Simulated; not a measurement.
# TiSeS: one candidate of a structure search, part 2 of 2

Aim: relax a trial structure of TiSeS and see where it ends.

DFT PBE, scalar-relativistic, plane waves, PAW. Earlier steps stand in the parts before.

## (4) Relaxation on the finer mesh

The end of the coarse run is made exact in the group found at a tolerance of 0.06 Å and reduced to its primitive cell. The moments had died out, so spin is switched off.

input.yaml reads:

```yaml
crystal:
  lattice:
    - [3.6237514246, 0.0, 0.0]
    - [0.0, 3.6237514246, 0.0]
    - [0.0, 0.0, 4.8412776263]
  atoms:
    - { symbol: Ti, position: [0.0, 0.0, 0.9123892649] }
    - { symbol: Se, position: [0.5, 0.5, 0.7869939935] }
    - { symbol: S, position: [0.0, 0.0, 0.3499506816] }
basis:
  ecutwfc: 420
kpoints:
  mp_grid: { grid: [12, 12, 10] }
hamiltonian:
  xc: pbe
scf:
  occupations: { method: gaussian, width: 0.1 }
output:
  forces: true
  stress: true
  eigenvalues: true
  write_density: true
  write_potential: true
  elf: true
  volumetric_format: npy
relax:
  adjacent_minimum: "off"
  f_tol: 0.01
  max_steps: 80
  cell: { stress_tol: 0.05 }
```

On the command line:

```bash
$ dft run input.yaml --threads 1 --pin off --max-ram 2560MiB --backend cpu --events-out ev --progress --plain --runs-dir out
```

Standard output:

```text
Warning: RAYON_NUM_THREADS=1 ignored (pool sized by the plan → 1); use --threads N
Engine: dft, x86_64-unknown-linux-gnu
Pseudopotentials: kind: paw
Pseudopotential: Ti, paw, valence charge 12, recommended cutoff 420 eV (normal), Ti.paw
Pseudopotential: Se, paw, valence charge 16, recommended cutoff 420 eV (normal), Se.paw
Pseudopotential: S, paw, valence charge 6, recommended cutoff 420 eV (normal), S.paw
Functional definition: PBE
  parameter kappa = 0.804
  parameter beta = 0.06672455060314922
  exchange = pbe_x(kappa = kappa, mu = beta*pi^2/3)
  correlation = pbe_c(beta = beta)
Crystal: 3 atoms, lattice volume = 63.574 Å³
Basis set: ecut = 420 eV, 1225 PW (Γ), exchange–correlation on 50×50×72 points (8 copies of the dense FFT grid, shifted against one another)
Bands: 21, of which v1, the nominal top of the filled ones, is band 17 counted from 1 (16 counted from 0)
Symmetry: 8 space group operations
Space group: P4mm (ITA 99), of the structure as read, at distance tolerance 4.0e-5 Å
k-points: 168 of 1440 (time reversal used)
Non-local potential: Ti, projectors of the file, l = 0: 3, l = 1: 2, l = 2: 3, l = 3: 1
Non-local potential: Se, projectors of the file, l = 0: 2, l = 1: 2, l = 2: 3, l = 3: 1
Non-local potential: S, projectors of the file, l = 0: 2, l = 1: 2, l = 2: 2
PAW form: soft (Blöchl's): semilocal exchange-correlation on the pseudo side does not see the compensation charge
PAW one-centre angular grid: Ti, 590 points (default); XC on 64 Gauss nodes
PAW one-centre angular grid: Se, 590 points (default); XC on 64 Gauss nodes
PAW one-centre angular grid: S, 110 points (default); XC on 64 Gauss nodes
Initial density: superposition of atomic densities (neutral atoms: chi_scale 0, normalization atom), corrected by the library's trained network
Initial wavefunctions: pseudopotential atomic-orbital guess
Functional: x = pbe(κ = 0.804, μ = 0.2195149727645171), c = pbe(β = 0.06672455060314922)
SCF iter   1: F=—  HF=-8873.371280 eV  |F-HF|=—  |Δ(HF+E_count)|=         —  Δρ=2.98e-3  dr2=1.07e-2  ethr=1.77e-3  ⟨swp⟩=5.1  Hψ=15540  notcnv=0
preconditioner: auto → LDOS  [metal: Δε(μ)=0.031 eV  Ē_g=6.693 eV  σ=0.100 eV  W_gap=0.17  n_scr=18 (ndim 8)  ℏωp=18.6 eV  f_vac=0.022  D(μ)=0.68/eV (n_scr^D=2)  β→1.0]
SCF iter   2: F=—  HF=-8873.371564 eV  |F-HF|=—  |Δ(HF+E_count)|=   2.84e-4  Δρ=3.73e-3  dr2=1.89e-2  ethr=3.15e-5  ⟨swp⟩=2.0  Hψ=5948  notcnv=0
SCF iter   3: F=—  HF=-8873.370400 eV  |F-HF|=—  |Δ(HF+E_count)|=   1.16e-3  Δρ=2.92e-3  dr2=9.84e-3  ethr=3.15e-5  ⟨swp⟩=2.0  Hψ=5000  notcnv=0
SCF iter   4: F=—  HF=-8873.369427 eV  |F-HF|=—  |Δ(HF+E_count)|=   9.72e-4  Δρ=8.23e-4  dr2=7.92e-4  ethr=2.89e-5  ⟨swp⟩=1.4  Hψ=3603  notcnv=0
SCF iter   5: F=—  HF=-8873.369333 eV  |F-HF|=—  |Δ(HF+E_count)|=   9.40e-5  Δρ=1.77e-4  dr2=4.35e-5  ethr=2.33e-6  ⟨swp⟩=1.6  Hψ=3637  notcnv=0
SCF iter   6: F=—  HF=-8873.369428 eV  |F-HF|=—  |Δ(HF+E_count)|=   9.47e-5  Δρ=2.59e-5  dr2=7.06e-7  ethr=1.28e-7  ⟨swp⟩=1.9  Hψ=3782  notcnv=0
SCF iter   7: F=-8873.369428 eV  HF=-8873.369428 eV  |F-HF|=5.28e-9  |Δ(HF+E_count)|=   3.60e-8  Δρ=4.62e-6  dr2=7.79e-9  ethr=2.94e-10  ⟨swp⟩=6.4  Hψ=22217  notcnv=0
the search or the solves at the SCF's close seem to have found levels that the self-consistency loop had missed (the run counts 1). By its estimate they hold under 1e-12 electrons; where the run keeps them, the occupations were computed again with them
SCF 1 converged in 7 iterations: F = -8873.369428 eV  dr2 = 7.79e-9
relax step   1: F+E_penalty+E_count = -8873.36942802 eV  Δ(F+E_penalty+E_count) = +0.000e0 eV  max|allowed force component| = 8.897e-2 eV/Å  Δτ_max = 0.0000 Å  P = +0.132 GPa  Ω = 63.574 Å³  (7 SCF iters, dr2 threshold 1.00e-7 eV, accepted)
Crystal: 3 atoms, lattice volume = 63.569 Å³
Initial density: handed on by an earlier stage of this run
Initial wavefunctions: those handed on with the density
iter 1 solved again at ethr=4.61e-6 eV; its pass at ethr=3.10e-3 eV (dr2=1.57e-3 eV) is discarded
SCF iter   1: F=—  HF=-8873.370617 eV  |F-HF|=—  |Δ(HF+E_count)|=         —  Δρ=1.18e-3  dr2=1.49e-3  ethr=4.61e-6  ⟨swp⟩=2.0  Hψ=19123  notcnv=0
preconditioner: auto → LDOS  [metal: Δε(μ)=0.057 eV  Ē_g=6.684 eV  σ=0.100 eV  W_gap=0.30  n_scr=18 (ndim 8)  ℏωp=18.6 eV  f_vac=0.021  D(μ)=0.71/eV (n_scr^D=2)  β→1.0]
SCF iter   2: F=—  HF=-8873.371460 eV  |F-HF|=—  |Δ(HF+E_count)|=   8.43e-4  Δρ=2.80e-3  dr2=9.75e-3  ethr=4.39e-6  ⟨swp⟩=2.0  Hψ=5381  notcnv=0  recentre
SCF iter   3: F=—  HF=-8873.370456 eV  |F-HF|=—  |Δ(HF+E_count)|=   1.00e-3  Δρ=5.56e-4  dr2=3.26e-4  ethr=4.39e-6  ⟨swp⟩=2.0  Hψ=4904  notcnv=0
SCF iter   4: F=—  HF=-8873.370422 eV  |F-HF|=—  |Δ(HF+E_count)|=   3.42e-5  Δρ=3.90e-5  dr2=1.42e-6  ethr=9.59e-7  ⟨swp⟩=1.8  Hψ=3743  notcnv=0
SCF iter   5: F=—  HF=-8873.370528 eV  |F-HF|=—  |Δ(HF+E_count)|=   1.06e-4  Δρ=1.09e-5  dr2=7.11e-8  ethr=8.82e-10  ⟨swp⟩=10.0  Hψ=30886  notcnv=0
SCF iter   6: F=-8873.370528 eV  HF=-8873.370528 eV  |F-HF|=4.12e-9  |Δ(HF+E_count)|=   1.85e-8  Δρ=4.24e-6  dr2=1.02e-8  ethr=2.09e-10  ⟨swp⟩=5.9  Hψ=21237  notcnv=0
SCF 2 converged in 6 iterations: F = -8873.370528 eV  dr2 = 1.02e-8
relax step   2: F+E_penalty+E_count = -8873.37052839 eV  Δ(F+E_penalty+E_count) = -1.100e-3 eV  max|allowed force component| = 7.143e-2 eV/Å  Δτ_max = 0.0084 Å  P = -0.018 GPa  Ω = 63.569 Å³  energy of the carried Pulay correction = +2.530e-7 eV  (6 SCF iters, dr2 threshold 3.00e-7 eV, accepted)
Crystal: 3 atoms, lattice volume = 63.468 Å³
Basis set: ecut = 420 eV, 1217 PW (Γ), exchange–correlation on 50×50×72 points (8 copies of the dense FFT grid, shifted against one another)
iter 1 solved again at ethr=8.80e-6 eV; its pass at ethr=3.10e-3 eV (dr2=2.99e-3 eV) is discarded
SCF iter   1: F=—  HF=-8873.371724 eV  |F-HF|=—  |Δ(HF+E_count)|=         —  Δρ=1.59e-3  dr2=2.89e-3  ethr=8.80e-6  ⟨swp⟩=2.0  Hψ=19208  notcnv=0
preconditioner: auto → LDOS  [metal: Δε(μ)=0.044 eV  Ē_g=6.679 eV  σ=0.100 eV  W_gap=0.24  n_scr=18 (ndim 8)  ℏωp=18.6 eV  f_vac=0.020  D(μ)=0.75/eV (n_scr^D=2)  β→1.0]
SCF iter   2: F=—  HF=-8873.373266 eV  |F-HF|=—  |Δ(HF+E_count)|=   1.54e-3  Δρ=3.49e-3  dr2=1.64e-2  ethr=8.50e-6  ⟨swp⟩=2.0  Hψ=5190  notcnv=0  recentre
SCF iter   3: F=—  HF=-8873.371280 eV  |F-HF|=—  |Δ(HF+E_count)|=   1.99e-3  Δρ=6.82e-4  dr2=4.65e-4  ethr=8.50e-6  ⟨swp⟩=2.0  Hψ=4910  notcnv=0
SCF iter   4: F=—  HF=-8873.371228 eV  |F-HF|=—  |Δ(HF+E_count)|=   5.16e-5  Δρ=8.75e-5  dr2=4.97e-6  ethr=1.37e-6  ⟨swp⟩=2.0  Hψ=3853  notcnv=0
SCF iter   5: F=—  HF=-8873.371352 eV  |F-HF|=—  |Δ(HF+E_count)|=   1.24e-4  Δρ=1.34e-5  dr2=7.38e-8  ethr=8.82e-10  ⟨swp⟩=7.1  Hψ=24601  notcnv=0
SCF iter   6: F=-8873.371352 eV  HF=-8873.371352 eV  |F-HF|=6.49e-10  |Δ(HF+E_count)|=   3.11e-8  Δρ=3.38e-6  dr2=4.97e-9  ethr=2.17e-10  ⟨swp⟩=5.9  Hψ=20644  notcnv=0
SCF 3 converged in 6 iterations: F = -8873.371352 eV  dr2 = 4.97e-9
relax step   3: F+E_penalty+E_count = -8873.37135167 eV  Δ(F+E_penalty+E_count) = -8.233e-4 eV  max|allowed force component| = 2.036e-2 eV/Å  Δτ_max = 0.0094 Å  P = -0.075 GPa  Ω = 63.468 Å³  energy of the carried Pulay correction = +6.338e-6 eV  (6 SCF iters, dr2 threshold 3.00e-7 eV, accepted)
[... 10 lines left out ...]
relax step   4: F+E_penalty+E_count = -8873.37146599 eV  Δ(F+E_penalty+E_count) = -1.143e-4 eV  max|allowed force component| = 2.328e-2 eV/Å  Δτ_max = 0.0070 Å  P = +0.004 GPa  Ω = 63.439 Å³  energy of the carried Pulay correction = +8.118e-6 eV  (6 SCF iters, dr2 threshold 2.59e-8 eV, accepted)
[... 10 lines left out ...]
relax step   5: F+E_penalty+E_count = -8873.37145785 eV  Δ(F+E_penalty+E_count) = +8.132e-6 eV  max|allowed force component| = 3.144e-2 eV/Å  Δτ_max = 0.0018 Å  P = -0.062 GPa  Ω = 63.429 Å³  energy of the carried Pulay correction = +8.729e-6 eV  (5 SCF iters, dr2 threshold 5.44e-8 eV, rejected (line search))
[... 11 lines left out ...]
relax step   6: F+E_penalty+E_count = -8873.37149745 eV  Δ(F+E_penalty+E_count) = -3.147e-5 eV  max|allowed force component| = 8.177e-4 eV/Å  Δτ_max = 0.0005 Å  P = -0.001 GPa  Ω = 63.409 Å³  energy of the carried Pulay correction = +9.918e-6 eV  (7 SCF iters, accepted)
Initial wavefunctions: pseudopotential atomic-orbital guess (no wavefunctions were taken with the density)
iter 1 solved again at ethr=2.08e-7 eV; its pass at ethr=3.10e-3 eV (dr2=7.07e-5 eV) is discarded
SCF iter   1: F=—  HF=-8873.371106 eV  |F-HF|=—  |Δ(HF+E_count)|=         —  Δρ=1.45e-4  dr2=2.85e-7  ethr=2.08e-7  ⟨swp⟩=2.9  Hψ=23749  notcnv=0
preconditioner: auto → LDOS  [metal: Δε(μ)=0.005 eV  Ē_g=6.672 eV  σ=0.100 eV  W_gap=0.03  n_scr=18 (ndim 8)  ℏωp=18.7 eV  f_vac=0.020  D(μ)=0.82/eV (n_scr^D=2)  β→1.0]
SCF iter   2: F=—  HF=-8873.371485 eV  |F-HF|=—  |Δ(HF+E_count)|=   3.79e-4  Δρ=3.77e-6  dr2=9.76e-9  ethr=8.40e-10  ⟨swp⟩=2.2  Hψ=5220  notcnv=0
SCF iter   3: F=—  HF=-8873.371485 eV  |F-HF|=—  |Δ(HF+E_count)|=   1.68e-8  Δρ=1.25e-6  dr2=1.46e-9  ethr=2.87e-11  ⟨swp⟩=2.0  Hψ=6232  notcnv=0
SCF iter   4: F=—  HF=-8873.371485 eV  |F-HF|=—  |Δ(HF+E_count)|=  1.55e-10  Δρ=6.46e-7  dr2=6.68e-10  ethr=4.29e-12  ⟨swp⟩=2.0  Hψ=6231  notcnv=0
SCF iter   5: F=—  HF=-8873.371485 eV  |F-HF|=—  |Δ(HF+E_count)|=  6.73e-11  Δρ=3.83e-7  dr2=1.40e-10  ethr=1.96e-12  ⟨swp⟩=2.0  Hψ=4602  notcnv=0
SCF iter   6: F=-8873.371485 eV  HF=-8873.371485 eV  |F-HF|=1.82e-12  |Δ(HF+E_count)|=  2.91e-11  Δρ=8.32e-8  dr2=6.55e-12  ethr=1.00e-12  ⟨swp⟩=5.4  Hψ=15352  notcnv=0
SCF 7 converged in 6 iterations: F = -8873.371485 eV  dr2 = 6.55e-12
relax step   7: F+E_penalty+E_count = -8873.37148530 eV  Δ(F+E_penalty+E_count) = +1.215e-5 eV  max|allowed force component| = 8.271e-4 eV/Å  Δτ_max = 0.0000 Å  P = -0.001 GPa  Ω = 63.409 Å³  stress off target by 2.06e-2 GPa  SCF on the basis re-selected at this cell (its energy is not comparable with the rows above)  (6 SCF iters)
basis re-selected at this cell: Δ(F+E_penalty+E_count) = +1.215e-5 eV, ΔP = +0.000 GPa vs the last step (what re-selecting the basis moved, of the pressure what is left beyond the Pulay correction that the steps carried, after the strain that the cell walked since its last selection, with what the two solves' SCF thresholds leave and, on support functions, any second-order correction that the steps lacked; it is no measure of the basis error at this ecutwfc). This SCF's stress stands 2.06e-2 GPa from its target on what of the cell is left free (relax.cell.stress_tol is 5.00e-2 GPa) and its largest allowed force component is 8.27e-4 eV/Å (relax.f_tol is 1.00e-2 eV/Å): within both
SCF converged after 6 iterations
Free energy (F): -8873.371485 eV
Harris-Foulkes:  -8873.371485 eV  (|F-HF|=1.82e-12)
Internal energy: -8873.367403 eV  (E = F + TS)
E sigma→0 (E₀):  -8873.369444 eV
Entropy (-TS):   -0.004082 eV (-1.361 meV/atom)
Fermi energy:    8.194251 eV
--- Per-component energies (eV) ---
  E_band       = -592.989782
  E_kinetic    = 496.880997
  E_local      = -3923.282011  (includes V_loc(G=0)·N_el)
  E_nonlocal   = -559.918971
  E_hartree    = 1828.298754
  E_xc         = -298.718575
  E_vxc        = -307.460637  (∫ρ·V_xc dr)
  E_paw        = -3558.583482  (= ΣΔE_a)
  E_vpaw       = 44.193754  (= ΣTr[D̂ρ^β])
  E_aug_tail   = -0.000469  (compensation charges beyond the density's cutoff)
  E_ewald      = -2858.043647
  E_smearing   = -0.004082  (= −TS)
  E_closure    = -0.000000  (closes the sum)
  Σ components = -8873.371485   (vs F -8873.371485, Δ=0.00e0)
--- Forces (eV/Å), atoms counted from 1 ---
  atom   1  Ti    -0.00000000    -0.00000000    -0.00082778
  atom   2  Se    -0.00000000    -0.00000000     0.00024716
  atom   3  S     -0.00000000    -0.00000000     0.00057866
  max |Σ_I F_I| component: 1.97e-6 eV/Å
--- Stress (GPa, compression-positive) ---
       -0.011972       0.000000       0.000000
        0.000000      -0.011972       0.000000
        0.000000       0.000000       0.020586
  P = ⅓ Tr σ = -0.0011 GPa (-0.011 kbar)
--- Band table (eV; the first three rows and the last of 168) ---
  k-point 0: bands = ["-49.2274", "-39.2938", "-39.2840", "-39.2252", "-39.2252", "-39.2089", "-25.5140", "-25.5140", "-25.4225", "-5.5638", "-3.4009", "4.4267", "6.2264", "6.2264", "7.3845", "7.6130", "7.6389", "7.6389", "8.7812", "10.1016", "10.1016"]
  k-point 1: bands = ["-49.2274", "-39.2938", "-39.2840", "-39.2252", "-39.2252", "-39.2089", "-25.5140", "-25.5140", "-25.4230", "-5.5344", "-3.4180", "4.3763", "6.2092", "6.2092", "7.3908", "7.4417", "7.6256", "7.6256", "8.7824", "10.1667", "10.1667"]
  k-point 2: bands = ["-49.2274", "-39.2938", "-39.2840", "-39.2252", "-39.2252", "-39.2089", "-25.5140", "-25.5140", "-25.4244", "-5.4540", "-3.4669", "4.2563", "6.1646", "6.1646", "7.0461", "7.4075", "7.5953", "7.5953", "8.7853", "10.3338", "10.3338"]
  k-point 167: bands = ["-49.2227", "-39.2937", "-39.2822", "-39.2255", "-39.2255", "-39.2084", "-25.5486", "-25.5486", "-25.4201", "-4.2156", "-3.0019", "3.8326", "3.8326", "4.3139", "5.6266", "5.6266", "6.2659", "9.7773", "10.2641", "10.2641", "10.4615"]
--- Relaxed structure (6 steps of the walk, 5 accepted, 1 SCFs on fresh bases) ---
  F+E_penalty+E_count = -8873.37148530 eV   max|allowed force component| = 8.271e-4 eV/Å   (the final SCF, on the basis selected at the relaxed cell)
  cell:  # Å, volume = 63.4091 Å³
    - [3.6388627870632604, 0.0, -6.383652481240539e-18]
    - [0.0, 3.6388627870632604, -1.0860849147817355e-34]
    - [-8.528464099856321e-18, -1.450993178643636e-34, 4.7887296314898835]
  atoms:
    - { symbol: Ti, position: [-9.416076514093182e-19, 2.30305433452827e-34, 0.9087616589026702] }
    - { symbol: Se, position: [0.5, 0.5, 0.7874425467329955] }
    - { symbol: S, position: [8.25177929834271e-19, 9.74369141531192e-35, 0.35312973436433415] }
```

Run time: 3.1 min. Hardware: 1 thread of Intel Xeon at 2.70GHz, shared host; peak memory 0.57 GiB.

Relaxation path:

| step | energy from step 1 (eV/cell) | largest force component (eV/Å) | pressure (GPa) | volume (Å³) |
| --- | --- | --- | --- | --- |
| 1 | 0.0000 | 0.0890 | 0.13 | 63.57 |
| 2 | -0.0011 | 0.0714 | -0.02 | 63.57 |
| 3 | -0.0019 | 0.0204 | -0.08 | 63.47 |
| 4 | -0.0020 | 0.0233 | 0.00 | 63.44 |
| 5 | -0.0020 | 0.0314 | -0.06 | 63.43 |
| 6 | -0.0021 | 0.0008 | 0.00 | 63.41 |
| 7 | -0.0021 | 0.0008 | 0.00 | 63.41 |

Step 1 is the start. Step 7 repeats the geometry before it on a plane-wave basis chosen anew for that cell, so its energy need not be comparable with the rows above. Step 5 was tried and not accepted.

|  | before | after | change |
| --- | --- | --- | --- |
| a (Å) | 3.624 | 3.639 | +0.4 % |
| b (Å) | 3.624 | 3.639 | +0.4 % |
| c (Å) | 4.841 | 4.789 | -1.1 % |
| volume (Å³/atom) | 21.19 | 21.14 | -0.3 % |
| shortest distance (Å) | 2.118 | 2.128 | +0.5 % |
| space group (0.01 Å) | P4mm | P4mm | same |

Forces and stress were held to the start's 8 operations: a distortion of lower symmetry was not tested.

Density in a lattice plane of the grid's cell (edges 3.64 and 4.79 Å, at 0.000 of the third edge), which holds Ti and S.

Ten even steps from ' ' (0.04 e/Å³) to '@' (10.04 e/Å³):
```
@@%%**::                      ::**%%
@@@@**--                      --**@@
%%##++::                      ::++##
++==::..                      ..::==
....                              ..
                                    
                                    
                                    
                                    
..                                  
......                          ....
                                    
      ..                      ..    
    ....                      ....  
......                          ....
....                              ..
                                    
                                    
::::..                          ..::
**++--..                      ..--++
```
Columns run along the first of these edges and rows up along the second, over one cell in 18 and 20 even steps from the bottom left corner. Atoms in the plane (fractional): Ti at (1.00, 0.91), S at (0.00, 0.35).

ELF in the same plane.

Ten even steps from ' ' (0.01) to '@' (0.89):
```
..--****--    ..........    --****--
  ..++**==..  ....::....  ..==**++..
::==****--    ..::::::..    --****==
####**==..    ..........    ..==**##
++++--..      ..........      ..--++
......                          ....
::::::::....              ....::::::
####**++==::..          ..::==++**##
@@@@@@%%##==::          ::==##%%@@@@
@@@@@@@@%%##==..      ..==##%%@@@@@@
####@@@@@@%%++::      ::++%%@@@@@@##
..::**%%@@%%##--..  ..--##%%@@%%**::
    ==%%@@@@##==..  ..==##@@@@%%==  
..::**@@@@@@##==..  ..==##@@@@@@**::
**##@@@@@@@@##==..  ..==##@@@@@@@@##
%%%%@@@@@@%%**--..  ..--**%%@@@@@@%%
******##****==::      ::==****##****
----------::....      ....::--------
++++==::..                  ..::==++
++****++::      ......      ::++****
```
Columns run along the first of these edges and rows up along the second, over one cell in 18 and 20 even steps from the bottom left corner. Atoms in the plane (fractional): Ti at (1.00, 0.91), S at (0.00, 0.35).

Both are smooth fields of the valence electrons: close to the nuclei they are not physical.

The highest ELF values outside the cores: 0.90 on the S–Ti line, 0.9 Å from S; 0.87 beside S, off the lines to its neighbours, 0.8 Å from S; 0.86 beside Se, off the lines to its neighbours, 1.0 Å from Se.

## (5) Outcome

This closing draws on all 2 parts. Changes of volume or cell count from the first structure of part 1.

| quantity | value |
| --- | --- |
| symmetry at the end (tolerance 0.05 Å) | space group P4mm (No. 99) |
| conventional cell | a = 3.639 Å, b = 3.639 Å, c = 4.789 Å, α = 90.00°, β = 90.00°, γ = 90.00° |
| volume | 21.14 Å³/atom |
| energy over the elements | -0.85 eV/atom |
| gap on the mesh | none (metal) |

What this shows: The space group P4mm (No. 99) is kept, and the volume per atom shrinks by 8.3 % from the first guess. A negative formation energy is needed for stability but isn't enough; other structures and compounds were not set against it here. No finished test with a distortion of lower symmetry is shown, so the end may be a saddle point. Other magnetic orders were not searched.
